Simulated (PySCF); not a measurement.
# C4H4FO2−: NMR shifts and electronic excitations in gas and solvents

Aim: compute the NMR shifts and electronic excitations of C4H4FO2− (`C=C(CF)C(=O)[O-]`), and see what a dielectric continuum does where one was used.

Computed with PySCF 2.14.0, with density-fitted response routines of our own, on a single molecule, in the gas phase or a continuum. Atoms count from 0, in the outputs and in this text.

## Step 1: The starting structure

11 atoms, charge -1, multiplicity 1; geometry from: GFN2-xTB. The atoms were then displaced at random by about 0.01 Å, so the start is not that level's minimum.

Bonds of the start (Å): C0–C1 1.34, C1–C2 1.49, C2–F3 1.42, C1–C4 1.58, C4–O5 1.24, C4–O6 1.23, C0–H7 1.10, C0–H8 1.07, C2–H9 1.09, C2–H10 1.08.

## Step 2: Geometry optimisation at PBE0-D3(BJ)/def2-SVP

The job: settings as JSON, then the geometry in Å.

```
{"job": {"xc": "PBE0", "basis": "def2-SVP", "d3": "d3bj", "grid": 1, "shake": 0.01, "kind": "geom"}, "charge": -1, "multiplicity": 1}
C      1.394850     0.431220     0.404090
C      0.162110     0.118370    -0.024830
C     -0.688720    -0.962950     0.556630
F     -0.041240    -1.627570     1.631120
C     -0.530460     0.852170    -1.236600
O      0.122010     1.772120    -1.750430
O     -1.649220     0.432450    -1.507480
H      1.915960     1.262940    -0.098820
H      1.871720    -0.028870     1.245010
H     -1.615850    -0.553720     0.948600
H     -0.903040    -1.721980    -0.182950
```

On the command line:

```sh
OMP_NUM_THREADS=1 python probes_run.py task.json out
```

One launch serves the whole session: the jobs run in the order shown.

What it wrote:

```text
step   0  E = -404.41770387  max force = 0.033562
step   1  E = -404.42025948  max force = 0.007649
step   2  E = -404.42064170  max force = 0.002876
step   3  E = -404.42076900  max force = 0.004599
step   4  E = -404.42092717  max force = 0.002555
step   5  E = -404.42098252  max force = 0.001433
step   6  E = -404.42102361  max force = 0.000947
step   7  E = -404.42103008  max force = 0.000743
step   8  E = -404.42103619  max force = 0.000445
optimisation converged
```

Run time: 46 s. Hardware: 1 thread of Arm Neoverse V1, shared host; peak memory 0.52 GiB.

Along the way:

| step | energy from step 0 (eV) | largest force component (eV/Å) |
| --- | --- | --- |
| 0 | 0.0000 | 1.7258 |
| 1 | -0.0695 | 0.3933 |
| 2 | -0.0799 | 0.1479 |
| 3 | -0.0834 | 0.2365 |
| 4 | -0.0877 | 0.1314 |
| 5 | -0.0892 | 0.0737 |
| 6 | -0.0903 | 0.0487 |
| 7 | -0.0905 | 0.0382 |
| 8 | -0.0907 | 0.0229 |

Close pairs (by a distance rule), those that changed most:

| bond | before (Å) | after (Å) | change (Å) |
| --- | --- | --- | --- |
| C2–F3 | 1.420 | 1.390 | -0.029 |
| C4–O6 | 1.225 | 1.253 | +0.027 |
| C1–C4 | 1.577 | 1.550 | -0.027 |
| C0–H8 | 1.071 | 1.095 | +0.024 |
| C2–H10 | 1.081 | 1.102 | +0.021 |
| C2–H9 | 1.087 | 1.103 | +0.016 |
| C0–H7 | 1.103 | 1.094 | -0.009 |
| C0–C1 | 1.342 | 1.335 | -0.007 |

The end geometry stands in the next job.

| at the end point | value |
| --- | --- |
| point group (found at 0.08 Å tolerance) | Cs |
| rotational constants (GHz, main isotopes) | 5.222, 1.858, 1.382 |

## Step 3: NMR shieldings: PBE0/pcSseg-1 in dimethylsulfoxide

The job: settings as JSON, then the geometry in Å.

```
{"job": {"kind": "nmr", "xc": "PBE0", "basis": "pcSseg-1", "solvent": "dimethylsulfoxide", "pop": true}, "charge": -1, "multiplicity": 1}
C      1.247677     0.605765     0.592377
C      0.148508     0.147164    -0.010468
C     -0.605482    -1.047533     0.465970
F     -0.034708    -1.651625     1.580417
C     -0.459536     0.812100    -1.271646
O      0.129461     1.805779    -1.723195
O     -1.497373     0.237951    -1.674207
H      1.724019     1.492026     0.162205
H      1.668394     0.126789     1.482346
H     -1.642468    -0.761173     0.709414
H     -0.671581    -1.790445    -0.345756
```

Level: GIAO PBE0/pcSseg-1 NMR shielding, non-relativistic, IEF-PCM dimethylsulfoxide.

What it wrote:

```text
coarse grid: 10088 points
cycle   1  E = -404.4961909003  dE =  8.701e-01  |g| = 1.117e+00  |ddm| = 3.038e+00
cycle   2  E = -404.2228975113  dE =  2.733e-01  |g| = 1.690e+00  |ddm| = 2.833e+00
cycle   3  E = -404.7137951719  dE = -4.909e-01  |g| = 1.297e-01  |ddm| = 1.891e+00
cycle   4  E = -404.7174106755  dE = -3.616e-03  |g| = 4.996e-02  |ddm| = 1.560e-01
cycle   5  E = -404.7179334845  dE = -5.228e-04  |g| = 1.943e-02  |ddm| = 4.837e-02
cycle   6  E = -404.7180208458  dE = -8.736e-05  |g| = 3.118e-03  |ddm| = 1.432e-02
cycle   7  E = -404.7180229045  dE = -2.059e-06  |g| = 1.236e-03  |ddm| = 3.243e-03
final grid: 100344 points
cycle   8  E = -404.7875507665  dE = -1.721e-05  |g| = 1.132e-02  |ddm| = 2.536e-02
cycle   9  E = -404.7875211290  dE =  2.964e-05  |g| = 1.723e-02  |ddm| = 2.440e-02
cycle  10  E = -404.7875744517  dE = -5.332e-05  |g| = 9.982e-04  |ddm| = 1.481e-02
cycle  11  E = -404.7875746593  dE = -2.077e-07  |g| = 2.313e-04  |ddm| = 8.009e-04
cycle  12  E = -404.7875746683  dE = -8.975e-09  |g| = 1.355e-04  |ddm| = 2.708e-04
cycle  13  E = -404.7875746723  dE = -4.015e-09  |g| = 2.677e-05  |ddm| = 1.165e-04
cycle  14  E = -404.7875746724  dE = -9.607e-11  |g| = 1.337e-05  |ddm| = 3.067e-05
converged SCF energy = -404.7875746724

GIAO shielding tensors (ppm)
atom      isotropic    diamagn.    paramagn.     s11        s22        s33       span
  0 C       68.356     253.414    -185.059    -47.358     77.775    174.650    222.008
  1 C       25.939     267.358    -241.419    -89.182     39.057    127.942    217.124
  2 C       96.010     242.223    -146.212     62.395     73.790    151.846     89.452
  3 F      431.622     473.694     -42.072    412.578    429.981    452.307     39.729
  4 C       15.880     241.277    -225.397    -72.207     50.020     69.826    142.033
  5 O       35.974     407.652    -371.678   -162.630      3.941    266.611    429.241
  6 O       15.640     408.758    -393.118   -189.559    -19.576    256.055    445.614
  7 H       25.236      31.293      -6.057     23.083     23.995     28.631      5.548
  8 H       25.661      31.013      -5.352     22.963     24.367     29.653      6.689
  9 H       26.025      28.930      -2.905     21.549     26.404     30.122      8.573
 10 H       26.010      28.978      -2.968     21.459     26.335     30.235      8.776
```

Wall time 13 s (1 thread of Arm Neoverse V1, shared host); peak memory 0.76 GiB.

The references, computed at this level on geometries of the same kind, shield at (ppm): ¹H TMS 31.24, ¹³C TMS 185.5, ¹⁹F CFCl3 180.6, ¹⁷O H2O 343.1. Their shielding less the atom's gives the shift. The references are single molecules in the same continuum, so shifts against H2O, NH3, PH3, H3PO4 or CFCl3 are not on the usual liquid scales and can be off by tens of ppm. Atoms listed in one row are averaged.

| atoms | environment | σ (ppm) | δ (ppm) |
| --- | --- | --- | --- |
| C4 | carboxylate carbon | 15.9 | 169.6 |
| C1 | α carbon of a C=C–C=O unit | 25.9 | 159.5 |
| C0 | β carbon of a C=C–C=O unit | 68.4 | 117.1 |
| C2 | allylic sp3 CH2 bonded to F | 96.0 | 89.5 |
| H7 | hydrogen on a β carbon of a C=C–C=O unit | 25.24 | 6.00 |
| H8 | hydrogen on a β carbon of a C=C–C=O unit | 25.66 | 5.58 |
| H9, H10 | hydrogen on an allylic sp3 CH2 bonded to F | 26.02 | 5.22 |
| F3 | fluorine on an sp3 carbon | 431.6 | -251.1 |
| O6 | carboxylate oxygen | 15.6 | 327.4 |
| O5 | carboxylate oxygen | 36.0 | 307.1 |

The run also stored atomic charges by several schemes (e):

| atoms | Mulliken | IAO | Hirshfeld | ESP fit |
| --- | --- | --- | --- | --- |
| C0 | -0.09 | -0.33 | -0.14 | -0.60 |
| C1 | -0.58 | -0.09 | -0.05 | 0.06 |
| C2 | 0.29 | 0.03 | 0.00 | 0.06 |
| F3 | -0.37 | -0.35 | -0.14 | -0.28 |
| C4 | 0.49 | 0.50 | 0.09 | 0.69 |
| O5 | -0.59 | -0.68 | -0.45 | -0.77 |
| O6 | -0.61 | -0.69 | -0.45 | -0.78 |

Mayer bond orders: C0–C1 1.94, C1–C2 1.01, C2–F3 0.86, C1–C4 0.85, C4–O5 1.78, C4–O6 1.73.

## Step 4: Shielding tensors: PBE0/pcSseg-1 in water

Same as in step 3 but for these lines:

```diff
@@ -1,2 +1,2 @@
-{"job": {"kind": "nmr", "xc": "PBE0", "basis": "pcSseg-1", "solvent": "dimethylsulfoxide", "pop": true}, "charge": -1, "multiplicity": 1}
+{"job": {"kind": "nmr", "xc": "PBE0", "basis": "pcSseg-1", "solvent": "water", "pop": false}, "charge": -1, "multiplicity": 1}
 C      1.247677     0.605765     0.592377
```

Level: GIAO PBE0/pcSseg-1 NMR shielding, non-relativistic, IEF-PCM water.

What it wrote:

```text
coarse grid: 10088 points
cycle   1  E = -404.4972620072  dE =  8.690e-01  |g| = 1.116e+00  |ddm| = 3.038e+00
cycle   2  E = -404.2246081243  dE =  2.727e-01  |g| = 1.688e+00  |ddm| = 2.830e+00
cycle   3  E = -404.7147545525  dE = -4.901e-01  |g| = 1.294e-01  |ddm| = 1.888e+00
cycle   4  E = -404.7183503734  dE = -3.596e-03  |g| = 4.981e-02  |ddm| = 1.555e-01
cycle   5  E = -404.7188701729  dE = -5.198e-04  |g| = 1.935e-02  |ddm| = 4.817e-02
cycle   6  E = -404.7189567837  dE = -8.661e-05  |g| = 3.100e-03  |ddm| = 1.423e-02
cycle   7  E = -404.7189588239  dE = -2.040e-06  |g| = 1.221e-03  |ddm| = 3.206e-03
final grid: 100344 points
cycle   8  E = -404.7884857478  dE = -1.724e-05  |g| = 1.131e-02  |ddm| = 2.535e-02
cycle   9  E = -404.7884562482  dE =  2.950e-05  |g| = 1.720e-02  |ddm| = 2.436e-02
cycle  10  E = -404.7885094082  dE = -5.316e-05  |g| = 9.912e-04  |ddm| = 1.478e-02
cycle  11  E = -404.7885096138  dE = -2.056e-07  |g| = 2.237e-04  |ddm| = 7.901e-04
cycle  12  E = -404.7885096225  dE = -8.708e-09  |g| = 1.279e-04  |ddm| = 2.603e-04
cycle  13  E = -404.7885096263  dE = -3.803e-09  |g| = 2.190e-05  |ddm| = 1.099e-04
cycle  14  E = -404.7885096264  dE = -6.514e-11  |g| = 1.189e-05  |ddm| = 2.453e-05
converged SCF energy = -404.7885096264

GIAO shielding tensors (ppm)
atom      isotropic    diamagn.    paramagn.     s11        s22        s33       span
  0 C       68.257     253.393    -185.136    -47.512     77.617    174.667    222.179
  1 C       25.979     267.385    -241.406    -89.129     39.139    127.926    217.055
  2 C       96.022     242.207    -146.184     62.429     73.784    151.855     89.427
  3 F      431.645     473.686     -42.041    412.604    429.969    452.362     39.758
  4 C       15.830     241.295    -225.465    -72.144     49.768     69.866    142.010
  5 O       36.252     407.665    -371.413   -162.293      4.366    266.684    428.977
  6 O       15.848     408.770    -392.922   -189.316    -19.304    256.164    445.481
  7 H       25.233      31.290      -6.057     23.072     23.995     28.631      5.559
  8 H       25.649      30.998      -5.349     22.953     24.352     29.643      6.690
  9 H       26.023      28.924      -2.901     21.547     26.405     30.118      8.571
 10 H       26.008      28.972      -2.963     21.458     26.336     30.231      8.773
```

It took 12 s on 1 thread of Arm Neoverse V1, shared host; peak memory 0.76 GiB.

In short: δ C4 169.7, C1 159.5, C0 117.2, C2 89.5, H7 6.01, H8 5.59 ppm.

(Continued in part 2 of 2.)
